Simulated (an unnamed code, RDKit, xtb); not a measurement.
# C4H13NSi: ranking a sample of isomers, part 2 of 2

A sample of isomers of C4H13NSi is drawn. Aim: find which of them has the lowest free energy at 298.15 K, then its properties. The sample is small against all isomers, and the most stable one of this formula need not be in it.

xtb, the unnamed code and PySCF; isolated molecules. Earlier steps stand in the parts before.

### Step 9. Energies at the top level

Single points at CCSD(T)/def2-SVP + MP2/def2-TZVPP - MP2/def2-SVP on the refined geometries decide the order.

c345a, CCSD(T)/def2-SVP:

Input file input.yaml:

```yaml
crystal:
  periodic: [false, false, false]
  atoms:
    - {symbol: C, position_ang: [-2.895146, 1.236527, 1.641575]}
    - {symbol: C, position_ang: [-2.326520, -0.121211, 2.078381]}
    - {symbol: C, position_ang: [0.006864, 1.055018, 3.821736]}
    - {symbol: C, position_ang: [0.422236, -0.372622, -0.245247]}
    - {symbol: "N", position_ang: [0.433054, 0.323278, 1.029012]}
    - {symbol: Si, position_ang: [-0.468334, -0.148023, 2.449007]}
    - {symbol: H, position_ang: [-2.378582, 1.617293, 0.745814]}
    - {symbol: H, position_ang: [-3.970990, 1.176078, 1.406780]}
    - {symbol: H, position_ang: [-2.776954, 1.998668, 2.429899]}
    - {symbol: H, position_ang: [-2.530797, -0.885866, 1.306028]}
    - {symbol: H, position_ang: [-2.845148, -0.487793, 2.983969]}
    - {symbol: H, position_ang: [-0.149183, -1.544241, 2.913825]}
    - {symbol: H, position_ang: [1.083924, 0.995023, 4.050881]}
    - {symbol: H, position_ang: [-0.224406, 2.096330, 3.545012]}
    - {symbol: H, position_ang: [-0.539670, 0.819386, 4.749644]}
    - {symbol: H, position_ang: [1.300817, 0.824751, 1.197068]}
    - {symbol: H, position_ang: [1.130268, -1.225004, -0.305029]}
    - {symbol: H, position_ang: [0.659201, 0.311270, -1.079603]}
    - {symbol: H, position_ang: [-0.582592, -0.777762, -0.448622]}
basis:
  gaussian: {orbitals: def2-SVP}
correlation: {method: ccsd_t, frozen_orbitals: {H: 0, "N": 1, C: 1, Si: 5}}
```

Command:

```
$ dft run input.yaml --threads 4 --pin off --max-ram 7830MiB --events-out events.jsonl --progress --plain --runs-dir runs
```

The log of the run (excerpt; [...] marks lines left out):

```text
Warning: RAYON_NUM_THREADS=4 ignored (pool sized by the plan → 4); use --threads N
Functional definition: HF
  name "HF"
[...]
1575 factors; integrals over basis functions are off by at most 1.2e-3 eV
[...]
mean field -13665.89333008 eV, -502.2123168053 hartree, gradient 1.3e-6 eV, S^2 0.000000; 0 other end points of the search recorded, 0 dependent functions left out
10 core orbitals not correlated: weight in the atoms' cores, before any rotation towards them, 1.000 or more for the frozen orbitals, at most 0.000 for the correlated occupied ones
reference -13665.89333008 eV, -502.2123168053 hartree; 19, 19 occupied and 124, 124 virtual orbitals, 1575 factors
second order -23.18996652 eV of doubles, -0.00000000 eV of singles
cycle   1  -24.72764123 eV  change    -1.5e0 eV  update   9.8e-2
[...]
cycle   8  -25.48195466 eV  change    2.3e-6 eV  update   3.5e-5
perturbative correction -0.72247369 eV, -0.0265504185 hartree
Total energy: -13692.09775843 eV, -503.1753117852 hartree
```

It took 8.7 s on 4 threads of AMD EPYC 9R45 (Zen 5), shared host; peak memory 1.5 GiB.

### Step 10. c345a at MP2/def2-TZVPP

input.yaml, as its differences from that of step 9:

```diff
@@ -1 +1,4 @@
+basis:
+  gaussian:
+    orbitals: def2-TZVPP
 crystal:
@@ -22,4 +25,4 @@
     - {symbol: H, position_ang: [-0.582592, -0.777762, -0.448622]}
-basis:
-  gaussian: {orbitals: def2-SVP}
-correlation: {method: ccsd_t, frozen_orbitals: {H: 0, "N": 1, C: 1, Si: 5}}
+correlation:
+  method: mp2
+  frozen_orbitals: {H: 0, "N": 1, C: 1, Si: 5}
```

Command:

```
$ dft run input.yaml --threads 4 --pin off --max-ram 7830MiB --events-out events.jsonl --progress --plain --runs-dir runs
```

The log of the run:

```text
Warning: RAYON_NUM_THREADS=4 ignored (pool sized by the plan → 4); use --threads N
[... 2 set-up lines as earlier in the session ...]
  exchange = exact_x
  correlation = 0
2166 factors; integrals over basis functions are off by at most 1.1e-3 eV
mean field evaluation 1: about -13669.2418 eV, gradient 4.7e1 eV
mean field evaluation 2: about -13669.5104 eV, gradient 4.7e1 eV
mean field evaluation 4: about -13675.1054 eV, gradient 5.1e0 eV
mean field evaluation 8: about -13675.1931 eV, gradient 2.8e-1 eV
mean field -13675.19347789 eV, -502.5540909335 hartree, gradient 5.9e-6 eV, S^2 0.000000; 0 other end points of the search recorded, 0 dependent functions left out
10 core orbitals not correlated: weight in the atoms' cores, before any rotation towards them, 1.000 or more for the frozen orbitals, at most 0.000 for the correlated occupied ones
reference -13675.19347789 eV, -502.5540909335 hartree; 19, 19 occupied and 350, 350 virtual orbitals, 2166 factors
second order -28.62176095 eV of doubles, -0.00000000 eV of singles
Total energy: -13703.81523884 eV, -503.6059212477 hartree
```

It took 3.3 s on 4 threads of AMD EPYC 9R45 (Zen 5), shared host; peak memory 1.4 GiB.

### Step 11. c202b at CCSD(T)/def2-SVP

Input file input.yaml:

```yaml
crystal:
  periodic: [false, false, false]
  atoms:
    - symbol: C
      position_ang: [1.843530, 2.423524, 1.820032]
    - symbol: C
      position_ang: [0.775719, 1.334453, 1.642981]
    - symbol: C
      position_ang: [-0.406361, 1.571461, 2.593436]
    - symbol: C
      position_ang: [0.325984, 1.235455, 0.167508]
    - symbol: "N"
      position_ang: [-2.154030, -0.475165, 0.408166]
    - symbol: Si
      position_ang: [-0.613253, -0.307159, -0.395419]
    - symbol: H
      position_ang: [2.185266, 2.484356, 2.866711]
    - symbol: H
      position_ang: [1.444004, 3.414503, 1.542215]
    - symbol: H
      position_ang: [2.726713, 2.232005, 1.188744]
    - symbol: H
      position_ang: [1.240443, 0.368939, 1.920405]
    - symbol: H
      position_ang: [-0.072471, 1.591858, 3.643873]
    - symbol: H
      position_ang: [-0.885993, 2.543832, 2.381205]
    - symbol: H
      position_ang: [-1.172243, 0.789004, 2.486549]
    - symbol: H
      position_ang: [-0.264830, 2.131823, -0.105268]
    - symbol: H
      position_ang: [1.213117, 1.271232, -0.493586]
    - symbol: H
      position_ang: [0.152341, -1.548558, -0.068407]
    - symbol: H
      position_ang: [-0.698097, -0.221602, -1.893985]
    - symbol: H
      position_ang: [-2.849386, 0.260329, 0.312379]
    - symbol: H
      position_ang: [-2.609753, -1.383751, 0.400286]
basis:
  gaussian: {orbitals: def2-SVP}
correlation: {method: ccsd_t, frozen_orbitals: {H: 0, "N": 1, C: 1, Si: 5}}
```

Command:

```
$ dft run input.yaml --threads 4 --pin off --max-ram 7830MiB --events-out events.jsonl --progress --plain --runs-dir runs
```

The log of the run (excerpt; [...] marks lines left out):

```text
Warning: RAYON_NUM_THREADS=4 ignored (pool sized by the plan → 4); use --threads N
[... 2 set-up lines as earlier in the session ...]
[...]
1572 factors; integrals over basis functions are off by at most 1.4e-3 eV
[...]
mean field -13665.82634443 eV, -502.2098551280 hartree, gradient 2.5e-6 eV, S^2 0.000000; 0 other end points of the search recorded, 0 dependent functions left out
10 core orbitals not correlated: weight in the atoms' cores, before any rotation towards them, 1.000 or more for the frozen orbitals, at most 0.000 for the correlated occupied ones
reference -13665.82634443 eV, -502.2098551280 hartree; 19, 19 occupied and 124, 124 virtual orbitals, 1572 factors
second order -23.33636871 eV of doubles, -0.00000000 eV of singles
cycle   1  -24.83898380 eV  change    -1.5e0 eV  update   9.8e-2
[...]
cycle   8  -25.59864036 eV  change    3.5e-6 eV  update   3.1e-5
perturbative correction -0.73987931 eV, -0.0271900630 hartree
Total energy: -13692.16486409 eV, -503.1777778727 hartree
```

Wall time 8.7 s (4 threads of AMD EPYC 9R45 (Zen 5), shared host); peak memory 1.5 GiB.

### Step 12. Free energies and the winner

Energies in kcal/mol from c202b; G adds the thermal terms to the CCSD(T)/def2-SVP + MP2/def2-TZVPP - MP2/def2-SVP energy. The columns left of the relaxed level are at the tight-binding geometries.

| label | SMILES | spin | GFN2-xTB | HF/STO-3G | r2SCAN-D4/def2-SVP | B3LYP/def2-SVP | HF/def2-SVP | MP2/def2-SVP | CCSD(T)/def2-SVP + MP2/def2-TZVPP - MP2/def2-SVP | G | share at equilibrium | T1 |
| --- | --- | --- | --- | --- | --- | --- | --- | --- | --- | --- | --- | --- |
| c202b | CC(C)C[SiH2]N | singlet | 0.0 | 0.0 | 0.0 | 0.0 | 0.0 | 0.0 | 0.0 | 0.0 | 55.3 % | 0.008 |
| c345a | CC[Si@H](C)NC | singlet | 8.7 | -8.2 | -1.3 | -1.6 | -1.5 | 1.8 | 0.2 | 0.2 | 42.7 % | 0.009 |
| c488a | CC[C@H](C)[SiH2]N | singlet | 1.8 | 2.7 | 2.2 | 2.8 | 2.6 | 2.7 | 2.1 | 2.3 | 1.2 % | 0.008 |
| c270c | C[SiH2]NC(C)C | singlet | -2.9 | -2.5 | 1.7 | 0.7 | 0.3 | 2.8 | 3.5 | 2.5 | 0.8 % | 0.009 |
| c987a | CCC[SiH2]NC | singlet | 3.0 | 2.3 | 8.6 | 6.7 | 6.2 | 10.0 | 10.4 | 10.0 | < 0.1 % | 0.009 |

Lowest found: c202b, `CC(C)C[SiH2]N`, a singlet. Some bond lengths: C1–C2 1.535 Å, C2–C3 1.535 Å, C2–C4 1.546 Å, C4–Si6 1.892 Å, N5–Si6 1.746 Å, C1–H7 1.103 Å, C1–H8 1.104 Å, C1–H9 1.102 Å, C2–H10 1.107 Å, C3–H11 1.102 Å, C3–H12 1.105 Å, C3–H13 1.100 Å, C4–H14 1.108 Å, C4–H15 1.107 Å, Si6–H16 1.495 Å, Si6–H17 1.503 Å. Some angles: C1–C2–C3 110.8°, C1–C2–C4 111.0°, C3–C2–C4 112.1°, C2–C4–Si6 118.7°, C4–Si6–N5 112.3°, C1–C2–H10 107.3°, C3–C2–H10 107.6°, C4–C2–H10 107.8°, C2–C1–H7 111.4°, C2–C1–H8 110.9°.

```xyz
19

C     1.8435    2.4235    1.8200
C     0.7757    1.3345    1.6430
C    -0.4064    1.5715    2.5934
C     0.3260    1.2355    0.1675
N    -2.1540   -0.4752    0.4082
Si   -0.6133   -0.3072   -0.3954
H     2.1853    2.4844    2.8667
H     1.4440    3.4145    1.5422
H     2.7267    2.2320    1.1887
H     1.2404    0.3689    1.9204
H    -0.0725    1.5919    3.6439
H    -0.8860    2.5438    2.3812
H    -1.1722    0.7890    2.4865
H    -0.2648    2.1318   -0.1053
H     1.2131    1.2712   -0.4936
H     0.1523   -1.5486   -0.0684
H    -0.6981   -0.2216   -1.8940
H    -2.8494    0.2603    0.3124
H    -2.6098   -1.3838    0.4003
```

### Step 13. Results

What follows sums up all 2 parts.

| quantity | value |
| --- | --- |
| lowest structure found | CC(C)C[SiH2]N, singlet |
| next finalist | CC[Si@H](C)NC, singlet, 0.2 kcal/mol higher in G |
| share at equilibrium, among the finalists | 55.3 % |
| funnel | 51 starts, 51 minima at GFN2-xTB, 18 screening runs, 6 relaxed, 5 ranked |

What this shows: `CC(C)C[SiH2]N` comes out lowest. Its margin of 0.2 kcal/mol is inside the likely error of CCSD(T)/def2-SVP + MP2/def2-TZVPP - MP2/def2-SVP with harmonic terms (about 1.5 kcal/mol), so the order of the first two is not settled. MP2/def2-SVP already puts its bonding pattern lowest among the structures in one piece; GFN2-xTB favours the singlet CC(C)(C)N[SiH3] (c365a, not a finalist); HF/STO-3G favours the singlet CC[Si@H](C)NC (c345b, not a finalist); r2SCAN-D4/def2-SVP, B3LYP/def2-SVP and HF/def2-SVP favour the singlet CC[Si@H](C)NC. 20 minima inside the window were never screened. Lowest found is not proven lowest: the search is finite, and each finalist counts with one conformer. Only 14 drawn patterns were tried, so whole families of isomers are missing, and the result ranks this sample alone.
